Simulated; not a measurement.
# Ta2Ru: further runs on a relaxed guess, part 4 of 4

This session takes a relaxed cell of Ta2Ru and sets out to see whether it has a gap, which orbitals make up the states near it and how charge is shared, tighten the relaxation, test it by its phonons and see how the gap depends on the functional.

DFT PBE, scalar-relativistic, plane waves, PAW.

## 6. Level of theory: r2SCAN

The input, input.yaml:

```yaml
crystal:
  lattice:
    - [-1.6013297963, 1.6013297963, 4.8946605143]
    - [1.6013297963, -1.6013297963, 4.8946605143]
    - [1.6013297963, 1.6013297963, -4.8946605143]
  atoms:
    - { symbol: Ta, position: [0.6627604354, 0.6627604354, 0.0] }
    - { symbol: Ta, position: [0.3372395646, 0.3372395646, 0.0] }
    - { symbol: Ru, position: [0.0, 0.0, 0.0] }
basis:
  ecutwfc: 500
kpoints:
  mp_grid: { grid: [20, 20, 20] }
  band_path:
    path:
      - [[0.0, 0.0, 0.0], [0.0, 0.0, 0.5], [0.25, 0.25, 0.25], [0.0, 0.5, 0.0], [0.0, 0.0, 0.0], [0.5, 0.5, -0.5], [0.27675817, 0.72324183, -0.27675817]]
      - [[-0.27675817, 0.27675817, 0.27675817], [0.0, 0.0, 0.0]]
      - [[0.0, 0.0, 0.5], [-0.05351634, 0.05351634, 0.5]]
      - [[0.5, 0.5, -0.05351634], [0.5, 0.5, -0.5]]
    npoints: 14
hamiltonian:
  xc: r2scan
scf:
  occupations: { method: gaussian, width: 0.1 }
  n_extra_bands: 7
output:
  forces: true
  stress: true
  eigenvalues: true
  populations: true
  dos: { projected: true, de: 0.02, nscf_kmesh: { grid: [24, 24, 24] } }
  bader: true
  write_density: true
  write_potential: true
  elf: true
  volumetric_format: npy
```

Started as:

```bash
dft run input.yaml --threads 1 --pin off --max-ram 2560MiB --backend cpu --events-out ev --progress --plain --runs-dir out
```

The log of the run:

```text
Warning: RAYON_NUM_THREADS=1 ignored (pool sized by the plan → 1); use --threads N
basis.fft_grid_basis auto: the FFT boxes are laid along the combinations [[1, -1, 0], [0, 1, 0], [1, 0, 1]] of the cell's own vectors, 4.529, 5.393 and 3.203 Å long. The dense box has 36×40×24 points. Along the cell's own vectors, as sized, it would have 40×40×40, 1.85 times as many. Of the 16 symmetry operations that the crystal satisfies within crystal.symmetry.tolerance (time reversal apart; of a slab, those that keep its plane) the dense box along the cell's own vectors carries 16, and the one as laid loses 14 of those. basis.fft_grid_basis: typed keeps the cell's own vectors: state it where this run's energies or levels are differenced outside the engine with another run's, or held beside a run that keeps those vectors. Those combinations have planes normal to reciprocal vector 3, as the cell's own vectors have. Each planar average written beside output.write_density, output.write_potential has a row for each plane of the box: 24. The volumetric files lie along those combinations, not along the cell's own vectors: a cube or XSF file states them, and fields.json those of NumPy files.
scf.n_extra_bands = 7 over 21 filled bands (N_el = 42.0): the run solves 28 bands
Engine: dft, x86_64-unknown-linux-gnu
Pseudopotentials: kind: paw
Pseudopotential: Ta, paw, valence charge 13, recommended cutoff 500 eV (meta_gga), Ta.paw
Pseudopotential: Ru, paw, valence charge 16, recommended cutoff 500 eV (meta_gga), Ru.paw
Functional definition: r2SCAN
  parameter k0 = 0.174
  parameter k1 = 0.065
  parameter a1 = 4.9479
  exchange = r2scan_x(k0 = k0, k1 = k1, a1 = a1)
  correlation = r2scan_c
Crystal: 3 atoms, lattice volume = 50.205 Å³
Basis set: ecut = 500 eV, 1265 PW (Γ), FFT grids on a1−a2, a2, a1+a3, exchange–correlation on 144×160×96 points (64 copies of the dense FFT grid, shifted against one another)
Bands: 28, of which v1, the nominal top of the filled ones, is band 21 counted from 1 (20 counted from 0)
Symmetry: 16 space group operations
Space group: I4/mmm (ITA 139), of the structure as read, at distance tolerance 3.7e-5 Å
k-points: 641 of 8000
Non-local potential: Ta, projectors of the file, l = 0: 3, l = 1: 2, l = 2: 2, l = 3: 1
Non-local potential: Ru, projectors of the file, l = 0: 3, l = 1: 2, l = 2: 2, l = 3: 1
PAW form: soft (Blöchl's): semilocal exchange-correlation on the pseudo side does not see the compensation charge
PAW frozen core: Ta, regenerated for the run's functional (the file was generated under x = pbe(κ = 0.804, μ = 0.2195149727645171), c = pbe(β = 0.06672455060314922))
PAW frozen core: Ru, regenerated for the run's functional (the file was generated under x = pbe(κ = 0.804, μ = 0.2195149727645171), c = pbe(β = 0.06672455060314922))
PAW one-centre angular grid: Ta, 590 points (default); XC on 160 Gauss nodes
PAW one-centre angular grid: Ru, 590 points (default); XC on 160 Gauss nodes
Initial density: superposition of atomic densities (neutral atoms: chi_scale 0, normalization atom), corrected by the library's trained network
Initial wavefunctions: pseudopotential atomic-orbital guess
Functional: x = r2scan, c = r2scan; τ floored in thin density (d = 2e-4 eV/Å³)
SCF iter   1: F=—  HF=-25780.311824 eV  |F-HF|=—  |Δ(HF+E_count)|=         —  Δρ=1.03e-2  dr2=1.18e-1  dr2_τ=4.53e-2  ethr=1.77e-3  ⟨swp⟩=5.4  Hψ=70253  notcnv=0
preconditioner: auto → Kerker (q_TF=auto, 2.648 Å⁻¹)  [metal: Δε(μ)=0.006 eV  Ē_g=5.864 eV  σ=0.100 eV  W_gap=0.03  n_scr=12 (ndim 8)  ℏωp=22.2 eV  f_vac=0.000  D(μ)=3.02/eV (n_scr^D=32)]
SCF iter   2: F=—  HF=-25780.343936 eV  |F-HF|=—  |Δ(HF+E_count)|=   3.21e-2  Δρ=7.83e-3  dr2=2.99e-2  dr2_τ=4.17e-3  ethr=2.81e-4  ⟨swp⟩=1.0  Hψ=23113  notcnv=0  defer=9
SCF iter   3: F=—  HF=-25780.345319 eV  |F-HF|=—  |Δ(HF+E_count)|=   1.38e-3  Δρ=5.29e-3  dr2=4.28e-2  dr2_τ=2.64e-3  ethr=7.11e-5  ⟨swp⟩=2.0  Hψ=25130  notcnv=0  defer=13
SCF iter   4: F=—  HF=-25780.342166 eV  |F-HF|=—  |Δ(HF+E_count)|=   3.15e-3  Δρ=1.25e-3  dr2=8.58e-4  dr2_τ=4.45e-5  ethr=7.11e-5  ⟨swp⟩=2.1  Hψ=20310  notcnv=0  defer=9
SCF iter   5: F=—  HF=-25780.342148 eV  |F-HF|=—  |Δ(HF+E_count)|=   1.85e-5  Δρ=6.43e-4  dr2=4.78e-4  dr2_τ=3.30e-5  ethr=2.04e-6  ⟨swp⟩=2.1  Hψ=21815  notcnv=0  defer=9
SCF iter   6: F=—  HF=-25780.342114 eV  |F-HF|=—  |Δ(HF+E_count)|=   3.37e-5  Δρ=1.56e-4  dr2=3.03e-5  dr2_τ=5.79e-7  ethr=1.14e-6  ⟨swp⟩=1.0  Hψ=16855  notcnv=0  defer=9
SCF iter   7: F=—  HF=-25780.342113 eV  |F-HF|=—  |Δ(HF+E_count)|=   1.24e-6  Δρ=6.12e-5  dr2=4.47e-6  dr2_τ=6.24e-8  ethr=7.20e-8  ⟨swp⟩=1.1  Hψ=17107  notcnv=0  defer=100
SCF iter   8: F=-25780.342113 eV  HF=-25780.342113 eV  |F-HF|=6.28e-8  |Δ(HF+E_count)|=   3.04e-7  Δρ=8.76e-6  dr2=7.56e-8  dr2_τ=1.59e-9  ethr=2.38e-10  ⟨swp⟩=13.3  Hψ=127606  notcnv=0
SCF 1 converged in 8 iterations: F = -25780.342113 eV  dr2 = 7.56e-8
NSCF: frozen V_eff on 130 k-points
NSCF: frozen V_eff on 1063 k-points
SCF converged after 8 iterations
Free energy (F): -25780.342113 eV
Harris-Foulkes:  -25780.342113 eV  (|F-HF|=6.28e-8)
Internal energy: -25780.327568 eV  (E = F + TS)
E sigma→0 (E₀):  -25780.334840 eV
Entropy (-TS):   -0.014544 eV (-4.848 meV/atom)
Fermi energy:    20.412887 eV
--- Per-component energies (eV) ---
  E_band       = -335.008390
  E_kinetic    = 1245.784326
  E_local      = -2551.102681  (includes V_loc(G=0)·N_el)
  E_nonlocal   = 371.298605
  E_hartree    = 868.633679
  E_xc         = -592.871568
  E_vxc        = -710.527954  (∫ρ·V_xc dr)
  E_paw        = -20324.487741  (= ΣΔE_a)
  E_vpaw       = -468.816340  (= ΣTr[D̂ρ^β])
  E_aug_tail   = 0.000242  (compensation charges beyond the density's cutoff)
  E_vtau       = 41.096876  (kinetic-family band-sum trace: ∫τ·v_τ [+ j·A + Jᵃ·Aᵃ] dr)
  E_ewald      = -4795.758914
  E_core_change = -1.823516  (= ΣΔE_core)
  E_smearing   = -0.014544  (= −TS)
  E_closure    = -0.000000  (closes the sum)
  Σ components = -25780.342113   (vs F -25780.342113, Δ=0.00e0)
--- Forces (eV/Å), atoms counted from 1 ---
  atom   1  Ta    -0.00000000     0.00000000     0.02063329
  atom   2  Ta     0.00000000     0.00000000    -0.02063329
  atom   3  Ru    -0.00000000     0.00000000     0.00000000
  max |Σ_I F_I| component: 1.04e-17 eV/Å
--- Stress (GPa, compression-positive) ---
       -4.267386       0.000000       0.000000
        0.000000      -4.267386       0.000000
        0.000000      -0.000000      -3.266113
  P = ⅓ Tr σ = -3.9336 GPa (-39.336 kbar)
--- Band table (eV; the first three rows and the last of 641) ---
  k-point 0: bands = ["-55.0141", "-49.6809", "-49.5552", "-24.2291", "-24.1944", "-24.1944", "-15.8788", "-15.5431", "-15.5431", "-15.1970", "-15.1185", "-15.1185", "11.2816", "15.5533", "15.6967", "16.1167", "16.7909", "18.0254", "18.0254", "18.2570", "21.2846", "21.2846", "21.9695", "22.2395", "22.2395", "22.2883", "22.8091", "24.0982"]
  k-point 1: bands = ["-55.0138", "-49.6789", "-49.5560", "-24.2289", "-24.1968", "-24.1966", "-15.8766", "-15.5523", "-15.5494", "-15.1886", "-15.1335", "-15.1223", "11.3991", "15.5962", "15.7476", "16.1600", "16.8014", "18.0344", "18.0591", "18.2038", "21.0449", "21.2755", "21.3029", "22.0815", "22.1060", "22.4648", "23.2050", "24.5406"]
  k-point 2: bands = ["-55.0127", "-49.6730", "-49.5585", "-24.2283", "-24.2039", "-24.2031", "-15.8716", "-15.5787", "-15.5645", "-15.1754", "-15.1674", "-15.1335", "11.7415", "15.7245", "15.8947", "16.2690", "16.8323", "18.0264", "18.0471", "18.1161", "20.2821", "20.6483", "21.3805", "21.9805", "21.9806", "22.7140", "23.1543", "24.7614"]
  k-point 640: bands = ["-55.0141", "-49.6760", "-49.5605", "-24.2255", "-24.1946", "-24.1946", "-15.7173", "-15.5436", "-15.5436", "-15.3761", "-15.1164", "-15.1164", "13.3157", "13.7195", "14.7726", "14.7822", "17.8804", "17.8804", "18.4479", "18.9911", "20.0888", "20.0888", "20.4316", "21.7035", "21.8904", "24.9017", "25.4369", "25.4369"]
--- Löwdin populations: 3 sites ---
  site symbol       q [e]
     0     Ta     12.7676
     1     Ta     12.7676
     2     Ru     16.0943
  spilling = 0.008821 (of n_electrons = 42.000000)
--- Bader charges: 3 sites ---
  site symbol  charge [e]  shift [e]
     0     Ta      0.6177     0.0004
     1     Ta      0.6177     0.0004
     2     Ru     -1.2354     0.0008
  estimated error of the sums over rays = 5.8e-4 e
```

Run time: 3.7 min. Hardware: 1 thread of AMD EPYC 7R43 (Zen 3), shared host; peak memory 1.6 GiB.

By site:

| atom | Löwdin electrons | Bader charge (e) | Bader volume (Å³) |
| --- | --- | --- | --- |
| Ta1 | 12.77 | +0.62 | 15.6 |
| Ta2 | 12.77 | +0.62 | 15.6 |
| Ru3 | 16.09 | -1.24 | 19.0 |

The Löwdin counts miss 0.37 of the 42 electrons, which the atomic orbitals do not span, so they are no charges.

bands.tsv at the labelled points (eV, zero at the Fermi level; the bands nearest the Fermi level):

| point | band 18 | band 19 | band 20 | band 21 | band 22 | band 23 | band 24 | band 25 |
| --- | --- | --- | --- | --- | --- | --- | --- | --- |
| Γ | -2.39 | -2.39 | -2.16 | 0.87 | 0.87 | 1.56 | 1.83 | 1.83 |
| X | -3.20 | -1.89 | -1.63 | -0.31 | 0.12 | 0.66 | 2.72 | 4.50 |
| P | -2.82 | -2.82 | -0.31 | -0.28 | -0.28 | 0.10 | 2.84 | 4.38 |
| N | -3.03 | -2.00 | -0.90 | -0.76 | 0.44 | 0.46 | 1.08 | 1.56 |
| Γ | -2.39 | -2.39 | -2.16 | 0.87 | 0.87 | 1.56 | 1.83 | 1.83 |
| M | -2.53 | -1.97 | -1.42 | -0.32 | -0.32 | 0.02 | 1.29 | 1.48 |
| S | -3.41 | -1.41 | -1.17 | -0.17 | -0.05 | 0.41 | 1.32 | 1.33 |
| S0 | -3.41 | -1.41 | -1.17 | -0.17 | -0.05 | 0.41 | 1.32 | 1.33 |
| Γ | -2.39 | -2.39 | -2.16 | 0.87 | 0.87 | 1.56 | 1.83 | 1.83 |
| X | -3.20 | -1.89 | -1.63 | -0.31 | 0.12 | 0.66 | 2.72 | 4.50 |
| R | -3.20 | -2.06 | -1.94 | -0.66 | 0.11 | 0.80 | 2.52 | 4.42 |
| G | -3.20 | -2.06 | -1.94 | -0.66 | 0.11 | 0.80 | 2.52 | 4.42 |
| M | -2.53 | -1.97 | -1.42 | -0.32 | -0.32 | 0.02 | 1.29 | 1.48 |

Counts of states by energy window (eV from the Fermi level), total and by projection:

```csv
from,to,total,Ta 6s,Ta 5d,Ru 4d
-8,-7,0.30,0.18,0.01,0.01
-7,-6,0.58,0.30,0.08,0.06
-6,-5,2.37,0.45,0.86,0.82
-5,-4,3.19,0.19,1.31,1.48
-4,-3,4.22,0.05,1.48,2.59
-3,-2,3.81,0.18,1.94,1.54
-2,-1,2.26,0.14,1.36,0.50
-1,0,1.08,0.04,0.65,0.26
0,1,3.90,0.08,2.34,1.20
1,2,3.11,0.06,2.18,0.72
2,3,1.97,0.04,1.56,0.27
```

The solved bands begin to run out at 3.7 eV, so nothing above is shown.

Below -8 eV lie 24 or so more states.

Axes a, b and c in the maps are those of this run's conventional cell (a, b, c = 3.203, 3.203, 9.789 Å).

Density in a lattice plane of the grid's cell (edges 3.20 and 9.79 Å, at 0.000 of the third edge), which holds Ta and Ru.

Values in e/Å³, 12 rows by 6 columns:
```
 1.66  0.82  0.31  0.23  0.31  0.82
 0.24  0.24  0.24  0.23  0.24  0.24
 1.31  0.66  0.31  0.29  0.32  0.66
 3.28  3.70  0.45  0.23  0.45  3.69
 1.78  0.84  0.27  0.23  0.27  0.85
 0.21  0.22  0.24  0.24  0.24  0.22
 1.78  0.85  0.27  0.23  0.27  0.84
 3.28  3.69  0.45  0.23  0.45  3.70
 1.31  0.66  0.32  0.29  0.31  0.66
 0.24  0.24  0.24  0.23  0.24  0.24
 1.66  0.82  0.31  0.23  0.31  0.82
10.03  5.54  0.51  0.24  0.51  5.54
```
Columns run along the first of these edges and rows up along the second, over one cell in 6 and 12 even steps from the bottom left corner. Atoms in the plane (fractional): Ta at (0.00, 0.66), Ta at (0.00, 0.34), Ru at (0.00, 0.00).

ELF in the same plane.

Ten even steps from ' ' (0.09) to '@' (0.73):
```
##%%--::++::--%%
....--======--..
==++**==--==**++
::--**######**--
++--::##@@##::--
**@@++::##::++@@
  %%**  --  **##
@@@@::..==..::@@
    ::==++==::  
--==++++==++++==
    ::==++==::  
@@@@::..==..::@@
  ##**  --  **%%
**@@++::##::++@@
++--::##@@##::--
::--**######**--
==++**==--==**++
....--======--..
##%%--::++::--%%
  ##==..==..==##
```
Columns run along the first of these edges and rows up along the second, over one cell in 8 and 20 even steps from the bottom left corner. Atoms in the plane (fractional): Ta at (0.00, 0.66), Ta at (0.00, 0.34), Ru at (0.00, 0.00).

Both are smooth fields of the valence electrons: close to the nuclei they are not physical.

Outside the cores ELF peaks at 0.73 between the atoms, 1.8 Å from Ta.

## 7. Changed: accuracy high, ecutwfc left out

The input, input.yaml:

```yaml
crystal:
  lattice:
    - [-1.6013297963, 1.6013297963, 4.8946605143]
    - [1.6013297963, -1.6013297963, 4.8946605143]
    - [1.6013297963, 1.6013297963, -4.8946605143]
  atoms:
    - { symbol: Ta, position: [0.6627604354, 0.6627604354, 0.0] }
    - { symbol: Ta, position: [0.3372395646, 0.3372395646, 0.0] }
    - { symbol: Ru, position: [0.0, 0.0, 0.0] }
kpoints:
  mp_grid: { grid: [20, 20, 20] }
hamiltonian:
  xc: r2scan
scf:
  occupations: { method: gaussian, width: 0.1 }
output:
  forces: true
  eigenvalues: true
  stress: true
accuracy: high
```

Started as:

```bash
dft run input.yaml --threads 1 --pin off --max-ram 2560MiB --backend cpu --events-out ev --progress --plain --runs-dir out
```

The log of the run, shortened:

```text
Warning: RAYON_NUM_THREADS=1 ignored (pool sized by the plan → 1); use --threads N
[...]
[... 4 set-up lines as earlier in the session ...]
[...]
Crystal: 3 atoms, lattice volume = 50.205 Å³
[...]
Fermi energy:    20.412916 eV
[...]
--- Forces (eV/Å), atoms counted from 1 ---
  atom   1  Ta    -0.00000000    -0.00000000     0.02087312
  atom   2  Ta     0.00000000    -0.00000000    -0.02087312
  atom   3  Ru    -0.00000000     0.00000000     0.00000000
[...]
--- Stress (GPa, compression-positive) ---
       -4.267765       0.000000       0.000000
        0.000000      -4.267765      -0.000000
        0.000000      -0.000000      -3.266559
  P = ⅓ Tr σ = -3.9340 GPa (-39.340 kbar)
--- Band table (eV; the first three rows and the last of 641) ---
[... band rows left out ...]
[...]
```

Wall time 82 s (1 thread of AMD EPYC 7R43 (Zen 3), shared host); peak memory 1.3 GiB.

| run | ending | energy change | pressure (GPa) | gap (eV) | force (eV/Å) | cycles | time |
| --- | --- | --- | --- | --- | --- | --- | --- |
| step 6 | converged | 0 | -3.9 | 0.00 | 0.02 | 8 | 3.7 min |
| variant | converged | 0.0 meV/atom | -3.9 | 0.00 | 0.02 | 10 | 82 s |

Changing the accuracy level leaves the energy as it was (0.0 meV/atom).

## 8. Comparison of the levels of theory

| level | gap (eV) | pressure (GPa) | CPU time | against the first |
| --- | --- | --- | --- | --- |
| PBE | 0.00 | 0.0 | 2 min | × 1 |
| r2SCAN | 0.00 | -3.9 | 3.8 min | × 1.9 |

All at the geometry relaxed with the first.

## 9. Outcome

This closing draws on all 4 parts.

| quantity | value |
| --- | --- |
| gap | none (metal) |
| states at the Fermi level | 3.76 per eV per cell |
| Bader charges | Ta +0.56, Ru -1.13 e |
| optical modes at Γ | 139 to 190 cm⁻¹ |
| gap (r2SCAN) | none (metal) |
| states at the Fermi level (r2SCAN) | 2.91 per eV per cell |
| Bader charges (r2SCAN) | Ta +0.62, Ru -1.24 e |

Bands cross the Fermi level: a metal at this level of theory. Of the projected weight within 0.25 eV of the Fermi level, the largest part is Ta 5d (58 %) and Ru 4d (37 %). Charge transfer between the atoms is strong (Bader charges up to 1.1 e). No zone-centre mode is imaginary. That tests stability at Γ alone. All levels find a metal. At this fixed cell r2SCAN gives -3.9 GPa, so it would relax to a smaller volume. Spin-orbit coupling is left out, which matters for the bands of Ta. In a metal such response values depend on mesh and smearing, which were not converged here.
